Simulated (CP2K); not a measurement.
# CH6OSSi (SMILES CS[SiH2]O): MNDO

What is the energy change on altering one bond length of CH6OSSi at MNDO? 

The results are computed with CP2K 2026.2.

4 further runs of the same task are left out: 1 that didn't finish, 3 set aside as unsound or not needed.

## Step 1: The system as given

The species is CH6OSSi (10 atoms), meant as a singlet with charge 0. As SMILES, `CS[SiH2]O`. Geometry: relaxed at GFN2-xTB. This is one conformer, not always the lowest.

Bond lengths: C1–S2 1.822 Å, S2–Si3 2.152 Å, Si3–O4 1.621 Å, C1–H5 1.086 Å, C1–H6 1.086 Å, C1–H7 1.085 Å, Si3–H8 1.450 Å, Si3–H9 1.450 Å, O4–H10 0.954 Å. Some angles: C1–S2–Si3 99.7°, S2–Si3–O4 110.6°, S2–C1–H5 109.9°, S2–C1–H6 109.4°, S2–C1–H7 107.0°, S2–Si3–H8 103.3°, S2–Si3–H9 110.0°, O4–Si3–H8 113.8°, O4–Si3–H9 101.3°, Si3–O4–H10 123.1°.

## Step 2: Energy and gradient at MNDO

gas.inp reads:

```
&GLOBAL
   PROJECT_NAME gas
   RUN_TYPE ENERGY_FORCE
   PRINT_LEVEL MEDIUM
&END GLOBAL

&FORCE_EVAL
   METHOD QUICKSTEP
   &DFT
      CHARGE 0
      MULTIPLICITY 1
      &QS
         METHOD MNDO
         EPS_DEFAULT 1.0E-10
         &SE
            &COULOMB
               CUTOFF [angstrom] 50
               RC_RANGE [angstrom] 0
            &END COULOMB
            &EXCHANGE
               CUTOFF [angstrom] 50
               RC_RANGE [angstrom] 0
            &END EXCHANGE
         &END SE
      &END QS
      &POISSON
         PERIODIC NONE
         POISSON_SOLVER ANALYTIC
      &END POISSON
      &SCF
         SCF_GUESS ATOMIC
         EPS_SCF 1.0E-07
         MAX_SCF 100
         ADDED_MOS 8
         &DIAGONALIZATION
            ALGORITHM STANDARD
         &END DIAGONALIZATION
         &MIXING
            METHOD DIRECT_P_MIXING
            ALPHA 0.4
         &END MIXING
      &END SCF
      &PRINT
         &MOMENTS
            PERIODIC F
            REFERENCE COM
            MAX_MOMENT 1
         &END MOMENTS
         &MO ON
            ENERGIES T
            OCCUPATION_NUMBERS T
            NDIGITS 6
            &EACH
               QS_SCF 0
            &END EACH
            ADD_LAST NUMERIC
         &END MO
         &HIRSHFELD OFF
         &END HIRSHFELD
      &END PRINT
   &END DFT
   &SUBSYS
      &CELL
         ABC [angstrom] 20.4 18.3 19.8
         PERIODIC NONE
      &END CELL
      &COORD
         C      8.709615     9.560525     8.731845
         S      9.188915     8.141635     9.769685
         Si    10.763555     9.051025    10.920385
         O     11.937335     9.599715     9.946075
         H      9.585325     9.970925     8.238805
         H      8.235385    10.315765     9.351195
         H      8.005835     9.190445     7.993975
         H     11.188545     7.984235    11.806025
         H     10.290975    10.283715    11.519145
         H     12.394165     9.045365     9.317925
      &END COORD
   &END SUBSYS
   &PRINT
      &FORCES ON
      &END FORCES
   &END PRINT
&END FORCE_EVAL
```

Started as:

```bash
$ OMP_NUM_THREADS=1 cp2k.psmp -i gas.inp -o gas.out
```

What it wrote:

```text
CP2K| version string:                                       CP2K version 2026.2
[...]
 GLOBAL| Method name                                                        CP2K
[...]
 GLOBAL| Run type                                                   ENERGY_FORCE
[...]
                             - Atoms:                                         10
[...]
                             - Spherical basis functions:                     22
[...]
 Number of electrons:                                                         26
[...]
     1 P_Mix/Diag. 0.40E+00    0.0     0.71513493       -25.5614161756 -2.56E+01
[...]
    20 DIIS/Diag.  0.40E-07    0.0     0.00000006       -31.3590898854 -6.39E-14
  *** SCF run converged in    20 steps ***
  Core-core repulsion energy [eV]:                           1552.05941359632880
  Core Hamiltonian energy [eV]:                             -1372.81828744731024
  Two-electron integral energy [eV]:                        -2065.13071682374039
  Electronic energy [eV]:                                   -2405.38364585918089
  Total energy [eV]:                                         -853.32423226285175
  Atomic reference energy [eV]:                               849.78754312601109
  Heat of formation [kcal/mol]:                               -81.55799546849535
[...]
 SE_DIPOLE| Moment [Debye]         -1.61137019      -0.92878171      -0.21932910
 SE_DIPOLE| Derivative [a.u.]       0.00000000       0.00000000       0.00000000
 ENERGY| Total FORCE_EVAL ( QS ) energy [hartree]            -31.359089885362550
 FORCES| Atomic forces [hartree/bohr]
 FORCES|   Atom     x               y               z               |f|
 FORCES|      1  1.06987934E-02 -5.47047895E-02  3.37402620E-02   6.51573745E-02
 FORCES|      2  6.37324394E-03  5.93964822E-02 -1.98658574E-02   6.29540517E-02
 FORCES|      3 -2.78615166E-02 -8.81839175E-03  2.73539722E-02   4.00283392E-02
 FORCES|      4  2.43644707E-02 -1.87578990E-02 -2.73209755E-02   4.11329784E-02
 FORCES|      5  1.02387454E-02  5.03677137E-03 -7.01475069E-03   1.33943160E-02
 FORCES|      6 -5.98682476E-03  9.53890764E-03  7.83286837E-03   1.37181142E-02
 FORCES|      7 -9.08464770E-03 -4.31223525E-03 -9.79131455E-03   1.40355277E-02
 FORCES|      8 -4.92773791E-03  2.08371748E-02 -1.52716878E-02   2.63000932E-02
 FORCES|      9  4.99245053E-03 -2.42252629E-02 -5.24561935E-03   2.52844705E-02
 FORCES|     10 -8.80697703E-03  1.60092425E-02  1.55831027E-02   2.40144077E-02
 FORCES| Sum     7.14706072E-16  3.60822483E-16  5.55111512E-17
 FORCES| Total atomic force                                       8.02545402E-16
[...]
```

Run time: 0.22 s. Hardware: 1 thread of Arm Neoverse V2, shared host.

## Step 3: The distorted shape at the same level

mol.inp reads:

```
&GLOBAL
  PROJECT mol
  RUN_TYPE ENERGY_FORCE
  PRINT_LEVEL MEDIUM
&END GLOBAL

&FORCE_EVAL
  METHOD Quickstep
  &DFT
    CHARGE 0
    MULTIPLICITY 1
    &QS
      METHOD MNDO
      EPS_DEFAULT 1.0E-10
      &SE
        &COULOMB
          CUTOFF [angstrom] 50
          RC_RANGE [angstrom] 0
        &END COULOMB
        &EXCHANGE
          CUTOFF [angstrom] 50
          RC_RANGE [angstrom] 0
        &END EXCHANGE
      &END SE
    &END QS
    &POISSON
      PERIODIC NONE
      POISSON_SOLVER ANALYTIC
    &END POISSON
    &SCF
      SCF_GUESS ATOMIC
      EPS_SCF 1.0E-07
      MAX_SCF 100
      ADDED_MOS 8
      &DIAGONALIZATION
        ALGORITHM STANDARD
      &END DIAGONALIZATION
      &MIXING
        METHOD DIRECT_P_MIXING
        ALPHA 0.4
      &END MIXING
    &END SCF
    ! extra output
    &PRINT
      &MOMENTS
        PERIODIC F
        REFERENCE COM
        MAX_MOMENT 1
      &END MOMENTS
      &MO ON
        ENERGIES T
        OCCUPATION_NUMBERS T
        NDIGITS 6
        &EACH
          QS_SCF 0
        &END EACH
        ADD_LAST NUMERIC
      &END MO
      &HIRSHFELD OFF
      &END HIRSHFELD
    &END PRINT
  &END DFT
  ! atoms, cell and kinds
  &SUBSYS
    &CELL
      ABC [angstrom] 20.7 18.3 19.8
      PERIODIC NONE
    &END CELL
    &COORD
      C      8.722562     9.560525     8.731845
      S      9.201862     8.141635     9.769685
      Si    10.776502     9.051025    10.920385
      O     11.950282     9.599715     9.946075
      H      9.598272     9.970925     8.238805
      H      8.248331    10.315765     9.351195
      H      8.018781     9.190445     7.993975
      H     11.201492     7.984235    11.806025
      H     10.303922    10.283715    11.519145
      H     12.681218     8.712744     8.941022
    &END COORD
  &END SUBSYS
  &PRINT
    &FORCES ON
    &END FORCES
  &END PRINT
&END FORCE_EVAL
```

Started as:

```bash
$ OMP_NUM_THREADS=1 cp2k.psmp -i mol.inp > mol.out 2>&1
```

What it wrote:

```text
CP2K| version string:                                       CP2K version 2026.2
[...]
 GLOBAL| Method name                                                        CP2K
[...]
 GLOBAL| Run type                                                   ENERGY_FORCE
[...]
                             - Atoms:                                         10
[...]
                             - Spherical basis functions:                     22
[...]
 Number of electrons:                                                         26
[...]
     1 P_Mix/Diag. 0.40E+00    0.0     0.71515117       -25.8164238903 -2.58E+01
[...]
    23 DIIS/Diag.  0.97E-07    0.0     0.00000008       -31.2081434002 -6.39E-14
  *** SCF run converged in    23 steps ***
  Core-core repulsion energy [eV]:                           1523.19248482174521
  Core Hamiltonian energy [eV]:                             -1366.97803652802872
  Two-electron integral energy [eV]:                        -2010.86243561648166
  Electronic energy [eV]:                                   -2372.40925433626990
  Total energy [eV]:                                         -849.21676951452434
  Atomic reference energy [eV]:                               849.78754312601109
  Heat of formation [kcal/mol]:                                13.16235321172719
[...]
 SE_DIPOLE| Moment [Debye]         -2.26455552      -0.57665040       0.42449516
 SE_DIPOLE| Derivative [a.u.]       0.00000000       0.00000000       0.00000000
 ENERGY| Total FORCE_EVAL ( QS ) energy [hartree]            -31.208143400245206
 FORCES| Atomic forces [hartree/bohr]
 FORCES|   Atom     x               y               z               |f|
 FORCES|      1  1.09921889E-02 -5.50464406E-02  3.41459845E-02   6.57030220E-02
 FORCES|      2  5.96617119E-03  5.91759554E-02 -2.02712561E-02   6.28356007E-02
 FORCES|      3 -1.76504260E-02 -1.16225679E-02  1.70983209E-02   2.71840799E-02
 FORCES|      4  7.95605443E-02 -8.30662333E-02 -1.01917364E-01   1.53678328E-01
 FORCES|      5  1.02791335E-02  5.07663346E-03 -6.99308846E-03   1.34289269E-02
 FORCES|      6 -5.98396591E-03  9.56833729E-03  7.77012439E-03   1.37016700E-02
 FORCES|      7 -9.12197936E-03 -4.25443668E-03 -9.84260252E-03   1.40779105E-02
 FORCES|      8 -5.31535949E-03  2.03680671E-02 -1.46910030E-02   2.56697637E-02
 FORCES|      9  5.07552196E-03 -2.30671509E-02 -5.24247112E-03   2.41937570E-02
 FORCES|     10 -7.38018290E-02  8.28678362E-02  9.99433554E-02   1.49340090E-01
 FORCES| Sum     5.27355937E-16  3.05311332E-16 -7.07767178E-16
 FORCES| Total atomic force                                       9.33945219E-16
[...]
```

Run time: 0.22 s. Hardware: 1 thread of Arm Neoverse V2, shared host.

## Step 4: Results

At MNDO:

| quantity | value |
| --- | --- |
| first shape: total energy | -31.35909 Eh |
| first shape: dipole moment | 1.87 D |
| first shape: HOMO energy | -9.65 eV |
| first shape: LUMO energy | 0.67 eV |
| first shape: HOMO–LUMO gap | 10.32 eV |
| first shape: heat of formation at this unrelaxed shape | -81.6 kcal/mol |
| first shape: largest force on an atom | 3.351 eV/Å |
| distorted shape: total energy | -31.20814 Eh |
| distorted shape: dipole moment | 2.38 D |
| distorted shape: HOMO energy | -9.50 eV |
| distorted shape: LUMO energy | -0.64 eV |
| distorted shape: HOMO–LUMO gap | 8.86 eV |
| distorted shape: heat of formation at this unrelaxed shape | 13.2 kcal/mol |
| distorted shape: largest force on an atom | 7.902 eV/Å |
| energy change with the O4–H10 bond stretched from 0.954 to 1.527 Å | 4.107 eV |

**Reading.** One bond (distorted shape) is far stretched, which a spin-restricted single reference describes badly. With the O4–H10 bond stretched from 0.954 to 1.527 Å the energy rises by 4.11 eV (396 kJ/mol). The first shape isn't relaxed at this level, so the change isn't measured from a minimum. A restricted reference can't describe the breaking bond well at this length. The largest force (first shape) is 3.35 eV/Å: the shape isn't a stationary point for this species at this level.
